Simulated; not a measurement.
# A Cu vacancy in chalcopyrite CuAlS2, 63 atoms, charge −1

How high is the barrier for this jump? The start is relaxed, a band joins it to the far end, and PBEsol and HSE06 are the levels used.

Method: density functional theory, PAW datasets, plane waves.

## 1. The system as built

63 atoms (15 Cu, 16 Al, 32 S); a = 10.509 Å, b = 10.509 Å, c = 10.460 Å, α = 90.00°, β = 90.00°, γ = 90.00°. All atoms were shaken off their sites by about 0.02 Å along each axis. Defect site 1: (0.500, 0.250, 0.250).

Plan of the steps: (2) PBEsol relaxation at the single k point (¼, ¼, ¼), on 1 × NVIDIA GB200 with 8 threads of Arm Neoverse-V2; (3) HSE06 single point at the single k point (¼, ¼, ¼), on 1 × NVIDIA GB200 with 8 threads of Arm Neoverse-V2; (4) PBEsol band at the single k point (¼, ¼, ¼), on 1 × NVIDIA GB200 with 8 threads of Arm Neoverse-V2; (5) HSE06 single point at the single k point (¼, ¼, ¼), on 1 × NVIDIA GB200 with 8 threads of Arm Neoverse-V2.

## 2. Relaxing the atoms with PBEsol

in.yaml

```yaml
crystal:
  lattice:
    - [10.509416, -0.000016, -0.000020]
    - [-0.000016, 10.509416, -0.000020]
    - [-0.000020, -0.000020, 10.460495]
  atoms:
    - { symbol: Cu, position: [0.999391, 0.001265, 0.999711] }
    - { symbol: Cu, position: [0.999018, 0.496134, 0.000570] }
    - { symbol: Cu, position: [0.498235, 0.999241, 0.000259] }
    - { symbol: Cu, position: [0.500842, 0.501541, 0.998891] }
    - { symbol: Cu, position: [0.998143, 0.251357, 0.250745] }
    - { symbol: Cu, position: [0.001034, 0.744911, 0.250067] }
    - { symbol: Cu, position: [0.500375, 0.747783, 0.250643] }
    - { symbol: Cu, position: [0.247521, 0.999075, 0.749025] }
    - { symbol: Cu, position: [0.249479, 0.501751, 0.750433] }
    - { symbol: Cu, position: [0.751461, 0.001730, 0.751158] }
    - { symbol: Cu, position: [0.748014, 0.498105, 0.749571] }
    - { symbol: Cu, position: [0.249134, 0.250088, 0.498999] }
    - { symbol: Cu, position: [0.249284, 0.751476, 0.500876] }
    - { symbol: Cu, position: [0.751580, 0.248338, 0.500569] }
    - { symbol: Cu, position: [0.751079, 0.751665, 0.501017] }
    - { symbol: Al, position: [0.001035, 0.993347, 0.501204] }
    - { symbol: Al, position: [0.997818, 0.498783, 0.497687] }
    - { symbol: Al, position: [0.495753, 0.001400, 0.502479] }
    - { symbol: Al, position: [0.497922, 0.499992, 0.500503] }
    - { symbol: Al, position: [0.248051, 0.004027, 0.248313] }
    - { symbol: Al, position: [0.246358, 0.501098, 0.247928] }
    - { symbol: Al, position: [0.752117, 0.003330, 0.251347] }
    - { symbol: Al, position: [0.750890, 0.504688, 0.246715] }
    - { symbol: Al, position: [0.248217, 0.250089, 0.002187] }
    - { symbol: Al, position: [0.253854, 0.748797, 0.999112] }
    - { symbol: Al, position: [0.749370, 0.247700, 0.999885] }
    - { symbol: Al, position: [0.749291, 0.744357, 0.996507] }
    - { symbol: Al, position: [0.997996, 0.251984, 0.749878] }
    - { symbol: Al, position: [0.000794, 0.751186, 0.750717] }
    - { symbol: Al, position: [0.502906, 0.250485, 0.749278] }
    - { symbol: Al, position: [0.497255, 0.752135, 0.746589] }
    - { symbol: S, position: [0.127458, 0.125604, 0.125858] }
    - { symbol: S, position: [0.123059, 0.623459, 0.125455] }
    - { symbol: S, position: [0.623452, 0.124013, 0.122305] }
    - { symbol: S, position: [0.623415, 0.626369, 0.120015] }
    - { symbol: S, position: [0.124980, 0.125494, 0.622171] }
    - { symbol: S, position: [0.122345, 0.626829, 0.624262] }
    - { symbol: S, position: [0.625399, 0.125068, 0.627711] }
    - { symbol: S, position: [0.621764, 0.627880, 0.623883] }
    - { symbol: S, position: [0.372012, 0.374965, 0.123431] }
    - { symbol: S, position: [0.371293, 0.875220, 0.124446] }
    - { symbol: S, position: [0.876806, 0.374968, 0.126072] }
    - { symbol: S, position: [0.874755, 0.876071, 0.120921] }
    - { symbol: S, position: [0.376312, 0.122141, 0.374700] }
    - { symbol: S, position: [0.376208, 0.625425, 0.376687] }
    - { symbol: S, position: [0.871251, 0.125002, 0.377198] }
    - { symbol: S, position: [0.879917, 0.626183, 0.376801] }
    - { symbol: S, position: [0.123860, 0.376738, 0.372750] }
    - { symbol: S, position: [0.122309, 0.873482, 0.376552] }
    - { symbol: S, position: [0.626414, 0.372305, 0.375644] }
    - { symbol: S, position: [0.629229, 0.877491, 0.374309] }
    - { symbol: S, position: [0.125140, 0.373330, 0.874008] }
    - { symbol: S, position: [0.123662, 0.871786, 0.876968] }
    - { symbol: S, position: [0.625899, 0.374054, 0.875606] }
    - { symbol: S, position: [0.628158, 0.872649, 0.876318] }
    - { symbol: S, position: [0.376016, 0.375613, 0.625459] }
    - { symbol: S, position: [0.376948, 0.873888, 0.622696] }
    - { symbol: S, position: [0.877336, 0.377425, 0.624913] }
    - { symbol: S, position: [0.877722, 0.876109, 0.623545] }
    - { symbol: S, position: [0.376099, 0.120308, 0.876621] }
    - { symbol: S, position: [0.375443, 0.626020, 0.872196] }
    - { symbol: S, position: [0.876102, 0.127291, 0.874847] }
    - { symbol: S, position: [0.872010, 0.625946, 0.875034] }
  symmetry: { detect: false }
kpoints:
  mp_grid: { grid: [1, 1, 1], shift: [0.25, 0.25, 0.25] }
hamiltonian:
  xc: pbesol
total_charge: -1
scf:
  occupations: { method: fermi_dirac, width: 0.01 }
relax:
  f_tol: 0.03
  max_steps: 80
  escape_saddle: false
  adjacent_minimum: "off"
output:
  forces: true
  eigenvalues: true
  populations: true
  charged_corrections: { epsilon: 7 }
```

Command:

```
$ dft run in.yaml --threads 8 --pin off --max-ram 118750MiB --runs-dir r --events-out ev --progress --plain --backend cuda --devices 0, --max-vram 170GiB
```

Log:

```text
Pseudopotentials: kind: paw
Functional definition: PBEsol
  exchange = pbesol_x
  correlation = pbesol_c
Crystal: 63 atoms, lattice volume = 1155.339 Å³
Basis set: ecut = 420 eV, 22639 PW (Γ), exchange–correlation on 144×144×144 points (8 copies of the dense FFT grid, shifted against one another)
Bands: 326, of which v1, the nominal top of the filled ones, is band 263 counted from 1 (262 counted from 0)
Symmetry: 1 space group operations
k-points: 1
Non-local potential: Cu, projectors of the file, l = 0: 3, l = 1: 2, l = 2: 3, l = 3: 1
Non-local potential: Al, projectors of the file, l = 0: 2, l = 1: 2, l = 2: 1
Non-local potential: S, projectors of the file, l = 0: 2, l = 1: 2, l = 2: 2
PAW form: soft (Blöchl's): semilocal exchange-correlation on the pseudo side does not see the compensation charge
PAW frozen core: Cu, regenerated for the run's functional, and the local potential with it (the file was generated under x = pbe(κ = 0.804, μ = 0.2195149727645171), c = pbe(β = 0.06672455060314922))
PAW frozen core: Al, regenerated for the run's functional, and the local potential with it (the file was generated under x = pbe(κ = 0.804, μ = 0.2195149727645171), c = pbe(β = 0.06672455060314922))
PAW frozen core: S, regenerated for the run's functional, and the local potential with it (the file was generated under x = pbe(κ = 0.804, μ = 0.2195149727645171), c = pbe(β = 0.06672455060314922))
PAW one-centre angular grid: Cu, 590 points (default); XC on 64 Gauss nodes
PAW one-centre angular grid: Al, 110 points (default); XC on 64 Gauss nodes
PAW one-centre angular grid: S, 110 points (default); XC on 64 Gauss nodes
Initial density: superposition of atomic densities (neutral atoms scaled as one to the charged cell's electrons: chi_scale 0, normalization atom), corrected by the library's trained network
Initial wavefunctions: pseudopotential atomic-orbital guess
Functional: x = pbesol(κ = 0.804, μ = 0.12345679012345678), c = pbesol(β = 0.046)
SCF iter   1: F=—  HF=-135587.009123 eV  |F-HF|=—  |Δ(HF+E_count)|=         —  Δρ=3.38e-2  dr2=9.77e0  ethr=1.77e-3  ⟨swp⟩=6.0  Hψ=1326  notcnv=0  defer=30
preconditioner: auto → Resta (q_TF=auto, 2.393 Å⁻¹)  ε∞=7.6  [insulator: Δε(μ)=2.122 eV  Ē_g=8.592 eV  σ=0.010 eV  W_gap=1.00  n_scr=254 (ndim 8)  ℏωp=22.0 eV  f_vac=0.003  D(μ)=0.00/eV (n_scr^D=0)  ε∞_Penn≈7.6]
SCF iter   2: F=—  HF=-135585.644586 eV  |F-HF|=—  |Δ(HF+E_count)|=    1.36e0  Δρ=3.32e-3  dr2=2.57e-1  ethr=1.77e-3  ⟨swp⟩=2.0  Hψ=457  notcnv=0  defer=59
SCF iter   3: F=—  HF=-135585.486062 eV  |F-HF|=—  |Δ(HF+E_count)|=   1.59e-1  Δρ=3.68e-3  dr2=2.47e-1  ethr=4.89e-5  ⟨swp⟩=2.0  Hψ=534  notcnv=0  defer=59
SCF iter   4: F=—  HF=-135585.447551 eV  |F-HF|=—  |Δ(HF+E_count)|=   3.85e-2  Δρ=7.44e-4  dr2=1.29e-2  ethr=4.69e-5  ⟨swp⟩=2.0  Hψ=349  notcnv=0  defer=59
SCF iter   5: F=—  HF=-135585.450380 eV  |F-HF|=—  |Δ(HF+E_count)|=   2.83e-3  Δρ=7.03e-4  dr2=3.78e-3  ethr=2.44e-6  ⟨swp⟩=2.0  Hψ=580  notcnv=0  defer=59
SCF iter   6: F=—  HF=-135585.449632 eV  |F-HF|=—  |Δ(HF+E_count)|=   7.48e-4  Δρ=2.16e-4  dr2=5.49e-4  ethr=7.19e-7  ⟨swp⟩=2.0  Hψ=530  notcnv=0  defer=59
SCF iter   7: F=—  HF=-135585.449710 eV  |F-HF|=—  |Δ(HF+E_count)|=   7.75e-5  Δρ=1.03e-4  dr2=1.22e-4  ethr=1.04e-7  ⟨swp⟩=2.0  Hψ=480  notcnv=0  defer=59
SCF iter   8: F=-135585.449708 eV  HF=-135585.449717 eV  |F-HF|=8.87e-6  |Δ(HF+E_count)|=   7.43e-6  Δρ=2.97e-5  dr2=1.25e-5  ethr=4.28e-9  ⟨swp⟩=11.0  Hψ=1594  notcnv=0
SCF 1 converged in 8 iterations: F = -135585.449708 eV  dr2 = 1.25e-5
relax step   1: F+E_penalty+E_count = -135585.44970845 eV  Δ(F+E_penalty+E_count) = +0.000e0 eV  max|allowed force component| = 1.025e0 eV/Å  Δτ_max = 0.0000 Å  (8 SCF iters, dr2 threshold 2.25e-5 eV, accepted)
[... 12 lines left out ...]
relax step   2: F+E_penalty+E_count = -135585.96180134 eV  Δ(F+E_penalty+E_count) = -5.121e-1 eV  max|allowed force component| = 4.842e-1 eV/Å  Δτ_max = 0.0820 Å  (7 SCF iters, dr2 threshold 6.56e-5 eV, accepted)
[... 2 lines left out ...]
relax step   3: F+E_penalty+E_count = -135586.09901898 eV  Δ(F+E_penalty+E_count) = -1.372e-1 eV  max|allowed force component| = 5.397e-2 eV/Å  Δτ_max = 0.0633 Å  (7 SCF iters, dr2 threshold 1.47e-5 eV, accepted)
[... 10 lines left out ...]
relax step   4: F+E_penalty+E_count = -135586.09629494 eV  Δ(F+E_penalty+E_count) = +2.724e-3 eV  max|allowed force component| = 1.006e-1 eV/Å  Δτ_max = 0.0460 Å  (10 SCF iters, rejected (line search))
[... 10 lines left out ...]
relax step   5: F+E_penalty+E_count = -135586.10192185 eV  Δ(F+E_penalty+E_count) = -2.903e-3 eV  max|allowed force component| = 1.507e-2 eV/Å  Δτ_max = 0.0109 Å  (8 SCF iters, accepted)
SCF converged after 8 iterations
Free energy (F): -135586.101922 eV
Harris-Foulkes:  -135586.101922 eV  (|F-HF|=5.78e-8)
Internal energy: -135586.101922 eV  (E = F + TS)
E sigma→0 (E₀):  -135586.101922 eV
Fermi energy:    8.398442 eV
--- Per-component energies (eV) ---
  E_band       = -7607.782461
  E_kinetic    = 8354.305531
  E_local      = -100449.679974  (includes V_loc(G=0)·N_el)
  E_nonlocal   = 7064.866524
  E_hartree    = 44787.103091
  E_xc         = -5055.241034
  E_vxc        = -5012.169766  (∫ρ·V_xc dr)
  E_paw        = -50464.821881  (= ΣΔE_a)
  E_vpaw       = -7139.288262  (= ΣTr[D̂ρ^β])
  E_aug_tail   = 0.003569  (compensation charges beyond the density's cutoff)
  E_ewald      = -39828.019382
  E_core_change = 5.381635  (= ΣΔE_core)
  E_smearing   = -0.000000  (= −TS)
  E_closure    = -0.000000  (closes the sum)
  E_deformation_potential = -13.340376  (in the stress; not in F)
  Σ components = -135586.101922   (vs F -135586.101922, Δ=0.00e0)
--- Forces (eV/Å), atoms counted from 1 ---
  atom   1  Cu    -0.00763938     0.00190521    -0.00196917
  atom   2  Cu    -0.01000095     0.00296937     0.00118036
  atom   3  Cu    -0.00852678     0.00165045     0.00376083
  atom   4  Cu    -0.01086462    -0.00603550    -0.00628258
  atom   5  Cu    -0.00959985     0.00213014    -0.00424652
  atom   6  Cu    -0.01507032     0.00496418    -0.00424829
  atom   7  Cu    -0.01217571     0.00241313     0.00682515
  atom   8  Cu    -0.00599288     0.00172893     0.00145617
  atom   9  Cu    -0.00707210     0.00132969    -0.00524332
  atom  10  Cu    -0.00571517     0.00055737    -0.00084182
  atom  11  Cu    -0.00726741     0.00184525     0.00593681
  atom  12  Cu    -0.01083231    -0.00461209     0.00307973
  atom  13  Cu    -0.01065914    -0.00678344    -0.00466720
  atom  14  Cu    -0.00911574    -0.00179668     0.00366545
  atom  15  Cu    -0.00808834     0.00055843     0.00199428
  atom  16  Al    -0.00701811     0.00273666    -0.00131848
  atom  17  Al    -0.00262775    -0.00325480     0.00179479
  atom  18  Al    -0.00426208    -0.00045643     0.00152058
  atom  19  Al    -0.00247333     0.00079930    -0.00600779
  atom  20  Al    -0.00542525    -0.00182372     0.00036168
  atom  21  Al    -0.00590160    -0.00321509    -0.00213431
  atom  22  Al    -0.00474666     0.00770722    -0.00126658
  atom  23  Al    -0.01268350     0.00152075    -0.00054233
  atom  24  Al     0.00061987     0.00316655     0.00041117
  atom  25  Al    -0.00240697     0.00474783     0.00154722
  atom  26  Al    -0.00309432    -0.00086328     0.00153263
  atom  27  Al    -0.00504593     0.00192580     0.00226388
  atom  28  Al    -0.00542358    -0.00075663     0.00235377
  atom  29  Al    -0.00338582    -0.00060274     0.00034057
  atom  30  Al    -0.00369342    -0.00036103    -0.00339643
  atom  31  Al    -0.00056342    -0.00442838    -0.00038139
  atom  32  S      0.00402793    -0.00027017     0.00037943
  atom  33  S      0.00557384    -0.00324412    -0.00031800
  atom  34  S      0.00785439     0.00056345    -0.01287245
  atom  35  S      0.01099076     0.00096013     0.00823008
  atom  36  S      0.00322886    -0.00203258    -0.00088334
  atom  37  S      0.00658063    -0.00061264     0.00169399
  atom  38  S      0.00796195    -0.00354067    -0.00365037
  atom  39  S      0.00087983    -0.00228540    -0.00088709
  atom  40  S     -0.00225314     0.00949412     0.00014143
  atom  41  S      0.00567333    -0.00511293     0.00015147
  atom  42  S      0.00770364    -0.00751958     0.00364752
  atom  43  S      0.00769530    -0.00461068    -0.00143529
  atom  44  S      0.00372658    -0.00533976     0.01056951
  atom  45  S      0.01390725     0.00372717    -0.00326273
  atom  46  S      0.00993512    -0.00150205     0.00067588
  atom  47  S      0.01018219     0.00234102     0.00085675
  atom  48  S      0.00830738     0.00538343    -0.00046167
  atom  49  S      0.01230127     0.00263315     0.00226655
  atom  50  S      0.01334301     0.00171860    -0.00400322
  atom  51  S      0.00347582     0.00130581    -0.00144712
  atom  52  S      0.00790864    -0.00246099    -0.00002030
  atom  53  S      0.00615574    -0.00008878    -0.00108444
  atom  54  S      0.00347098     0.00068093    -0.00073164
  atom  55  S      0.00587163     0.00074878     0.00007135
  atom  56  S      0.00860728     0.00421890     0.00429090
  atom  57  S      0.00127572     0.00409876     0.00044115
  atom  58  S      0.00360341    -0.00703432    -0.00317538
  atom  59  S      0.00445158    -0.00461739     0.00344182
  atom  60  S      0.00028061     0.00564770     0.00269879
  atom  61  S      0.00714385     0.00093884     0.00179006
  atom  62  S      0.00869668    -0.00064577    -0.00196444
  atom  63  S      0.00817976    -0.00321951    -0.00262969
  max |Σ_I F_I| component: 1.07e-5 eV/Å
--- Charged-cell corrections in eV (Makov–Payne, q = -1.000 e, ε = 7.000) ---
  F (periodic)     = -135586.101922  (uncorrected; the corrections below are reported, never added to it)
  E_corr1          = +0.278114  (monopole, q²α_M/2εL)
  F Makov-Payne    = -135585.823808  (F + E_corr1; no measured alignment; for a localised charge, not one spread in a band: unchecked)
--- Band table (eV) ---
  k-point 0: bands = [... 251 lower levels ..., "6.7257", "6.7477", "6.7981", "6.8184", "6.8419", "6.8831", "6.9258", "6.9349", "6.9555", "6.9852", "7.0236", "7.1305", "9.6686", "9.6847", "9.7006", "9.8072", "10.0638", "10.2604", "10.2806", "10.3815", "10.4467", "10.5175", "10.5311", "10.5539", ... 51 higher levels ...]
--- Relaxed structure (5 steps of the walk, 4 accepted, 0 SCFs on fresh bases) ---
  F+E_penalty+E_count = -135586.10192185 eV   max|allowed force component| = 1.507e-2 eV/Å
  atoms:
    - { symbol: Cu, position: [0.9999869197747739, 0.0007375876415242957, 1.0007643621045241] }
    - { symbol: Cu, position: [1.0004932085362335, 0.5008405989759257, 0.0004247107042153085] }
[... 9 atoms left out ...]
    - { symbol: Cu, position: [0.2538091707763229, 0.2485325681159427, 0.4977500835731662] }
[... 7 atoms left out ...]
    - { symbol: Al, position: [0.2524425862995333, 0.002337376069426846, 0.2524841521183788] }
[... 1 atom left out ...]
    - { symbol: Al, position: [0.7476821407335241, 0.0018106435932585447, 0.24659621915807056] }
[... 1 atom left out ...]
    - { symbol: Al, position: [0.2513589164937918, 0.2532437679238249, 0.002553366054466873] }
[... 1 atom left out ...]
    - { symbol: Al, position: [0.7480394395764585, 0.24704428914204613, 1.0024914281953061] }
[... 7 atoms left out ...]
    - { symbol: S, position: [0.6241719187689895, 0.12947711684361937, 0.1296292186430462] }
[... 5 atoms left out ...]
    - { symbol: S, position: [0.3760524847922405, 0.3706409905671536, 0.12886498734796692] }
[... 3 atoms left out ...]
    - { symbol: S, position: [0.378618145670496, 0.12628310549845084, 0.3704949243462518] }
[... 5 atoms left out ...]
    - { symbol: S, position: [0.6185951225631395, 0.3725391189266381, 0.36893582069596376] }
[... 13 atoms left out; the next input holds them all, rounded ...]
--- Löwdin populations: 63 sites ---
  site symbol       q [e]
     0     Cu     18.3990
     1     Cu     18.3990
     2     Cu     18.3970
     3     Cu     18.3952
     4     Cu     18.3984
     5     Cu     18.3986
     6     Cu     18.3985
     7     Cu     18.3987
     8     Cu     18.3987
     9     Cu     18.3986
    10     Cu     18.3986
    11     Cu     18.3951
    12     Cu     18.3989
    13     Cu     18.3966
    14     Cu     18.3990
    15     Al      2.4674
    16     Al      2.4676
    17     Al      2.4653
    18     Al      2.4651
    19     Al      2.4656
    20     Al      2.4670
    21     Al      2.4666
    22     Al      2.4656
    23     Al      2.4651
    24     Al      2.4677
    25     Al      2.4667
    26     Al      2.4673
    27     Al      2.4668
    28     Al      2.4684
    29     Al      2.4700
    30     Al      2.4671
    31      S      6.4405
    32      S      6.4356
    33      S      6.4064
    34      S      6.4351
    35      S      6.4350
    36      S      6.4381
    37      S      6.4421
    38      S      6.4422
    39      S      6.4114
    40      S      6.4405
    41      S      6.4456
    42      S      6.4407
    43      S      6.4122
    44      S      6.4461
    45      S      6.4405
    46      S      6.4419
    47      S      6.4354
    48      S      6.4367
    49      S      6.4092
    50      S      6.4407
    51      S      6.4416
    52      S      6.4378
    53      S      6.4417
    54      S      6.4358
    55      S      6.4365
    56      S      6.4364
    57      S      6.4307
    58      S      6.4329
    59      S      6.4367
    60      S      6.4300
    61      S      6.4369
    62      S      6.4332
  spilling = 0.008849 (of n_electrons = 526.000000)
```

Run time: 4.3 s. Hardware: 1 × NVIDIA GB200 with 8 threads of Arm Neoverse-V2, shared host; peak host memory 1.9 GiB.

Step by step:

```
accepted step  energy change (eV)  largest force component (eV/Å)  SCF cycles
            1               0.000                           1.025           8
            2              -0.512                           0.484           7
            3              -0.649                           0.054           7
            4              -0.652                           0.015           8
```

Largest shifts, less the median shift:

```
atom  shift (Å)      dx      dy      dz
Al23      0.110  -0.045  -0.081   0.059
 S50      0.110  -0.085   0.009  -0.069
 S34      0.101   0.004   0.064   0.078
Cu14      0.094  -0.060   0.065  -0.032
Al16      0.091  -0.019   0.085  -0.026
 Cu3      0.085   0.047   0.062   0.034
 S40      0.080   0.039  -0.039   0.058
 S47      0.077  -0.068  -0.023  -0.029
```

Distances from the vacant site:

```
atom  before (Å)  after (Å)  own shift (Å)
 S50       2.268      2.182          0.108
 S34       2.285      2.212          0.096
 S44       2.280      2.215          0.066
 S40       2.299      2.216          0.084
 Cu3       3.711      3.649          0.081
Cu14       3.723      3.659          0.088
Al19       3.711      3.661          0.070
Cu12       3.706      3.662          0.053
```

Spacing of the frontier levels at the single k point (¼, ¼, ¼): 2.54 eV (7.130 to 9.669 eV).

[end of part 1 of 2]
